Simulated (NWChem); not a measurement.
trans-1,3,3,3-tetrafluoropropene (C3H2F4); SMILES F/C=C/C(F)(F)F

```xyz
9

F     -0.1390    -2.8397     0.0008
C      0.2946    -1.5944    -0.0031
C     -0.5351    -0.5570     0.0067
C     -0.0362     0.8455     0.0008
F     -0.4698     1.5101    -1.0750
F     -0.4686     1.5180     1.0722
F      1.3002     0.9070    -0.0005
H      1.3854    -1.5134    -0.0146
H     -1.6181    -0.6953     0.0184
```
Atoms are numbered in this order, from 1.

Program: NWChem. Pople sets run with spherical d functions. All runs use the structure optimised with PBE0/def2-SVP. Static field.

Q: Order these by “anisotropy (bohr³)”, lowest first: PBE/def2-SVPD; PBE/6-31G*; PBE/def2-SVP.

A: PBE/def2-SVPD (18.0), PBE/def2-SVP (19.1), PBE/6-31G* (20.6)
